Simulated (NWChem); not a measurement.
# the pair C2H2S···BNH4, step by step

Wanted: the energy (singlet C2H6BNS, B97-D/cc-pVDZ), then a single-point energy (singlet C2H2S, B97-D/cc-pVDZ), then the energy (singlet BNH4, B97-D/cc-pVDZ), then the energy (singlet C2H2S, B97-D/cc-pVDZ), then the energy (singlet BNH4, B97-D/cc-pVDZ) of C2H6BNS and its partners. 

The calculation is run with NWChem 7.3.0.

## (1) The structure to begin with

C2H6BNS: 11 atoms, total charge 0, spin state singlet. The two molecules were placed rigidly side by side, at 0.9 times their contact distance; the pair isn't optimised.

Bond lengths: C1–C2 1.204 Å, C2–S3 1.679 Å, B6–N7 1.385 Å, C1–H4 1.064 Å, S3–H5 1.346 Å, B6–H8 1.197 Å, B6–H9 1.197 Å, N7–H10 1.006 Å, N7–H11 1.006 Å. Angles: C1–C2–S3 175.2°, C2–C1–H4 179.3°, C2–S3–H5 96.7°, B6–N7–H10 123.2°, B6–N7–H11 123.2°, N7–B6–H8 119.0°, N7–B6–H9 119.0°, H10–N7–H11 113.5°, H8–B6–H9 122.0°.

## (2) A single-point energy at B97-D/cc-pVDZ (run 1)

Contents of struct.nw:

```
start struct
title "C2H6BNS B97-D"
memory 2200 mb

geometry units angstroms noautosym nocenter noautoz
 C       -1.206780      -0.327280       0.010180
 C       -0.009280      -0.208980       0.034380
 S        1.668920      -0.182880       0.091680
 H       -2.266780      -0.418680      -0.013520
 H        1.813920       1.137820      -0.122720
 B       -4.519350      -2.137320       0.991600
 N       -3.290750      -2.634470       0.589870
 H       -4.666920      -1.807260       2.132760
 H       -5.401650      -2.050740       0.187260
 H       -3.096950      -2.930160      -0.351820
 H       -2.506500      -2.734460       1.211610
end

basis spherical bse
 * library cc-pVDZ
end

dft
 xc becke97-d
 grid fine
 convergence energy 1e-08
 iterations 100
 mulliken
 print low
end

task dft
```

On the command line:

```bash
$ nwchem struct.nw > struct.out
```

The log of the run, shortened:

```text
[...]
 d= 0,ls=0.0,diis     1   -557.4011685632 -7.22D+02  1.05D-02  5.46D-01     4.6
[...]
 d= 0,ls=0.0,diis    12   -557.4733993458 -3.71D-10  1.58D-07  7.04D-10    42.7
         Total DFT energy =     -557.473399345765
      One electron energy =    -1089.260163213592
           Coulomb energy =      417.154746757796
    Exchange-Corr. energy =      -49.647293643784
 Nuclear repulsion energy =      164.286441676965
    Dispersion correction =       -0.007130923150
[...]
      Total Density - Mulliken Population Analysis
     ---------------------------------------------
    Atom       Charge   Shell Charges
 -----------   ------   -------------------------------------------------------
    1 C    6     6.15   2.01  0.66  0.79  2.04  0.62  0.03
    2 C    6     5.92   2.01  0.69  0.51  2.06  0.60  0.06
    3 S   16    16.02   2.00  2.03  0.96  0.83  6.00  2.41  1.69  0.10
    4 H    1     1.05   0.74  0.27  0.04
    5 H    1     0.89   0.71  0.15  0.03
    6 B    5     5.10   2.01  0.58  0.34  1.58  0.48  0.10
    7 N    7     6.93   2.01  0.75  0.52  2.49  1.15  0.01
    8 H    1     1.06   0.77  0.28  0.01
    9 H    1     1.06   0.77  0.28  0.01
   10 H    1     0.92   0.74  0.11  0.06
[...]
```

Wall time 43 s (1 thread of Intel Xeon Platinum 8375C at 2.90GHz (Ice Lake), shared host); peak memory 0.12 GiB.

## (3) C2H2S: a single-point energy at B97-D/cc-pVDZ (run 2)

Contents of c2h2s.nw:

```
start c2h2s
title "C2H2S energy"
memory total 2200 mb
charge 0

geometry units bohr noautosym nocenter noautoz
C     -2.28048369    -0.61846957     0.01923741
C     -0.01753666    -0.39491497     0.06496878
S      3.15380172    -0.34559311     0.17325009
H     -4.28359338    -0.79119053    -0.02554910
H      3.42781201     2.15016818    -0.23190719
end

basis "ao basis" spherical bse
* library cc-pVDZ
end

dft
xc becke97-d
grid fine
convergence energy 1e-08
maxiter 100
mulliken
print low
end

task dft energy
```

On the command line:

```bash
$ nwchem c2h2s.nw > c2h2s.out
```

The log of the run, shortened:

```text
[...]
 d= 0,ls=0.0,diis     1   -475.4370242933 -5.54D+02  1.56D-02  3.35D-01     2.0
[...]
 d= 0,ls=0.0,diis    11   -475.4821389076 -1.03D-09  3.20D-07  1.97D-10    13.7
         Total DFT energy =     -475.482138907581
      One electron energy =     -809.960325343347
           Coulomb energy =      292.685894194015
    Exchange-Corr. energy =      -37.205730579940
 Nuclear repulsion energy =       78.999381696059
    Dispersion correction =       -0.001358874368
[...]
      Total Density - Mulliken Population Analysis
     ---------------------------------------------
    Atom       Charge   Shell Charges
 -----------   ------   -------------------------------------------------------
    1 C    6     6.17   2.01  0.66  0.78  2.04  0.65  0.03
    2 C    6     5.89   2.01  0.69  0.49  2.06  0.59  0.06
    3 S   16    16.01   2.00  2.03  0.96  0.82  6.00  2.41  1.68  0.10
    4 H    1     1.03   0.75  0.25  0.03
    5 H    1     0.89   0.71  0.15  0.03
[...]
```

Wall time 14 s (1 thread of Intel Xeon Platinum 8375C at 2.90GHz (Ice Lake), shared host); peak memory 0.11 GiB.

## (4) BNH4: the energy at B97-D/cc-pVDZ (run 3)

Contents of mymol.nw:

```
start mymol
title "BH4N B97-D"
memory 2200 mb
geometry units angstrom noautosym nocenter noautoz
  B       -4.519350      -2.137320       0.991600
  N       -3.290750      -2.634470       0.589870
  H       -4.666920      -1.807260       2.132760
  H       -5.401650      -2.050740       0.187260
  H       -3.096950      -2.930160      -0.351820
  H       -2.506500      -2.734460       1.211610
end
basis spherical bse
  * library cc-pVDZ
end
dft
  xc becke97-d
  grid fine
  convergence energy 1e-08
  iterations 100
  mulliken
  print low
end
task dft
```

On the command line:

```bash
$ nwchem mymol.nw > mymol.out
```

The log of the run, shortened:

```text
[...]
 d= 0,ls=0.0,diis     1    -81.9593777090 -1.14D+02  1.20D-02  2.19D-01     0.7
[...]
 d= 0,ls=0.0,diis     8    -81.9877304160  2.09D-10  7.15D-07  3.88D-09     4.5
         Total DFT energy =      -81.987730415998
      One electron energy =     -173.493362534852
           Coulomb energy =       71.629955655011
    Exchange-Corr. energy =      -12.438132932061
 Nuclear repulsion energy =       32.316112276417
    Dispersion correction =       -0.002302880513
[...]
      Total Density - Mulliken Population Analysis
     ---------------------------------------------
    Atom       Charge   Shell Charges
 -----------   ------   -------------------------------------------------------
    1 B    5     5.10   2.01  0.58  0.34  1.58  0.49  0.10
    2 N    7     6.93   2.01  0.75  0.51  2.48  1.16  0.01
    3 H    1     1.06   0.77  0.28  0.01
    4 H    1     1.06   0.77  0.28  0.01
    5 H    1     0.92   0.75  0.12  0.06
    6 H    1     0.92   0.75  0.12  0.06
[...]
```

Run time: 5.1 s. Hardware: 1 thread of Intel Xeon Platinum 8375C at 2.90GHz (Ice Lake), shared host; peak memory 0.11 GiB.

## (5) C2H2S among ghost functions: the energy at B97-D/cc-pVDZ (with ghost functions) (run 4)

Contents of c2h2s.nw:

```
echo
start c2h2s
title "C2H2S B97-D"
memory 2200 mb

geometry noautosym nocenter noautoz
 C       -1.206780      -0.327280       0.010180
 C       -0.009280      -0.208980       0.034380
 S        1.668920      -0.182880       0.091680
 H       -2.266780      -0.418680      -0.013520
 H        1.813920       1.137820      -0.122720
 bqB     -4.519350    -2.137320     0.991600
 bqN     -3.290750    -2.634470     0.589870
 bqH     -4.666920    -1.807260     2.132760
 bqH     -5.401650    -2.050740     0.187260
 bqH     -3.096950    -2.930160    -0.351820
 bqH     -2.506500    -2.734460     1.211610
end

basis "ao basis" spherical bse
 C library cc-pVDZ
 S library cc-pVDZ
 H library cc-pVDZ
 bqB library B cc-pVDZ
 bqN library N cc-pVDZ
 bqH library H cc-pVDZ
end

dft
 xc becke97-d
 grid fine
 convergence energy 1e-08
 iterations 100
 mulliken
 noprint "final vectors analysis"
end

task dft energy
```

On the command line:

```bash
$ nwchem c2h2s.nw > c2h2s.out
```

The log of the run, shortened:

```text
[...]
          Wavefunction type:  closed shell.
          No. of atoms     :    11
          No. of electrons :    30
[...]
          Charge           :     0
          Spin multiplicity:     1
[...]
          AO basis - number of functions:   104
[...]
              XC Information
              --------------
                   Becke 97-D Method XC Functional
                  Becke 1997-D Exchange Functional  1.000
                Becke 1997-D Correlation Potential  1.000
[...]
 d= 0,ls=0.0,diis     1   -475.4374276331 -5.54D+02  8.71D-03  3.36D-01     4.4
[...]
 d= 0,ls=0.0,diis    11   -475.4825558947 -1.06D-09  1.73D-07  1.86D-10    38.3
         Total DFT energy =     -475.482555894669
      One electron energy =     -809.943647708319
           Coulomb energy =      292.667492410562
    Exchange-Corr. energy =      -37.204429021155
 Nuclear repulsion energy =       78.999387298033
    Dispersion correction =       -0.001358873791
[...]
      Total Density - Mulliken Population Analysis
     ---------------------------------------------
    Atom       Charge   Shell Charges
 -----------   ------   -------------------------------------------------------
    1 C    6     6.13   2.01  0.66  0.78  2.04  0.62  0.03
    2 C    6     5.92   2.01  0.69  0.51  2.06  0.59  0.06
    3 S   16    16.01   2.00  2.03  0.96  0.83  6.00  2.41  1.68  0.10
    4 H    1     1.04   0.75  0.25  0.03
    5 H    1     0.89   0.71  0.15  0.03
    6 X    0    -0.00  -0.00  0.00 -0.00 -0.00 -0.00 -0.00
    7 X    0     0.00   0.00 -0.00 -0.00 -0.00  0.00  0.00
    8 X    0    -0.00  -0.00 -0.00 -0.00
    9 X    0     0.00   0.00  0.00  0.00
   10 X    0     0.00  -0.00  0.00 -0.00
[...]
```

Run time: 39 s. Hardware: 1 thread of Intel Xeon Platinum 8375C at 2.90GHz (Ice Lake), shared host; peak memory 0.12 GiB.

## (6) BNH4 among ghost functions: the energy at B97-D/cc-pVDZ (with ghost functions) (run 5)

Contents of sp.nw:

```
start sp
title "BH4N"
memory stack 880 mb heap 220 mb global 1100 mb
charge 0
geometry units atomic noautosym nocenter noautoz
  B     -8.54033376    -4.03894944     1.87385243
  N     -6.21861624    -4.97842678     1.11469275
  H     -8.81920065    -3.41522644     4.03033229
  H    -10.20763912    -3.87533695     0.35387011
  H     -5.85238732    -5.53719990    -0.66484345
  H     -4.73659853    -5.16738050     2.28961107
  bqC     -2.280484    -0.618470     0.019237
  bqC     -0.017537    -0.394915     0.064969
  bqS      3.153802    -0.345593     0.173250
  bqH     -4.283593    -0.791191    -0.025549
  bqH      3.427812     2.150168    -0.231907
end
basis spherical bse
  B library cc-pVDZ
  N library cc-pVDZ
  H library cc-pVDZ
  bqC library C cc-pVDZ
  bqS library S cc-pVDZ
  bqH library H cc-pVDZ
end
dft
  xc becke97-d
  grid fine
  convergence energy 1e-08
  maxiter 100
  mulliken
  noprint "final vectors analysis"
end
task dft energy
```

On the command line:

```bash
$ nwchem sp.nw > sp.out
```

The log of the run, shortened:

```text
[...]
          Wavefunction type:  closed shell.
          No. of atoms     :    11
          No. of electrons :    16
[...]
          Charge           :     0
          Spin multiplicity:     1
[...]
          AO basis - number of functions:   104
[...]
              XC Information
              --------------
                   Becke 97-D Method XC Functional
                  Becke 1997-D Exchange Functional  1.000
                Becke 1997-D Correlation Potential  1.000
[...]
 d= 0,ls=0.0,diis     1    -81.9606150743 -1.14D+02  5.65D-03  2.19D-01     3.5
[...]
 d= 0,ls=0.0,diis     8    -81.9890344402  1.18D-10  3.03D-07  2.91D-09    25.9
         Total DFT energy =      -81.989034440208
      One electron energy =     -173.470919908822
           Coulomb energy =       71.603167654106
    Exchange-Corr. energy =      -12.435089226195
 Nuclear repulsion energy =       32.316109921682
    Dispersion correction =       -0.002302880980
[...]
      Total Density - Mulliken Population Analysis
     ---------------------------------------------
    Atom       Charge   Shell Charges
 -----------   ------   -------------------------------------------------------
    1 B    5     5.09   2.01  0.58  0.34  1.58  0.47  0.10
    2 N    7     6.93   2.01  0.75  0.52  2.48  1.15  0.01
    3 H    1     1.06   0.77  0.28  0.01
    4 H    1     1.06   0.77  0.28  0.01
    5 H    1     0.92   0.75  0.11  0.06
    6 H    1     0.92   0.75  0.11  0.06
    7 X    0    -0.00  -0.00 -0.00  0.01 -0.00 -0.01  0.00
    8 X    0    -0.00   0.00  0.00 -0.00 -0.00 -0.00 -0.00
    9 X    0    -0.00  -0.00  0.00  0.00 -0.00  0.00 -0.00 -0.00 -0.00
   10 X    0     0.03  -0.00  0.03 -0.00
[...]
```

It took 26 s on 1 thread of Intel Xeon Platinum 8375C at 2.90GHz (Ice Lake), shared host; peak memory 0.12 GiB.

## (7) What came out

| quantity | value |
| --- | --- |
| run 1, B97-D/cc-pVDZ: total energy | -557.47340 Eh |
| run 1, B97-D/cc-pVDZ: dispersion energy | -18.72 kJ/mol |
| C2H2S: total energy | -475.48214 Eh |
| C2H2S: dispersion energy | -3.57 kJ/mol |
| BNH4: total energy | -81.98773 Eh |
| BNH4: dispersion energy | -6.05 kJ/mol |
| C2H2S among ghost functions: total energy | -475.48256 Eh |
| C2H2S among ghost functions: dipole moment | 0.94 D |
| C2H2S among ghost functions: dispersion energy | -3.57 kJ/mol |
| BNH4 among ghost functions: total energy | -81.98903 Eh |
| BNH4 among ghost functions: dipole moment | 2.13 D |
| BNH4 among ghost functions: dispersion energy | -6.05 kJ/mol |
| interaction energy of the rigid parts C2H2S and BNH4 (parts in their own basis; closest atoms 2.51 Å apart) | -0.096 eV |
| interaction energy of the rigid parts C2H2S and BNH4 (parts in the whole basis, counterpoise; closest atoms 2.51 Å apart) | -0.049 eV |

What this shows: The interaction energy of the rigid parts C2H2S and BNH4 (parts in their own basis; closest atoms 2.51 Å apart) is −0.10 eV (−2.2 kcal/mol): the parts attract. Without counterpoise this holds the superposition error of the basis. The interaction energy of the rigid parts C2H2S and BNH4 (parts in the whole basis, counterpoise; closest atoms 2.51 Å apart) is −0.05 eV (−1.1 kcal/mol): the parts attract. The basis-set superposition error is 4.5 kJ/mol.
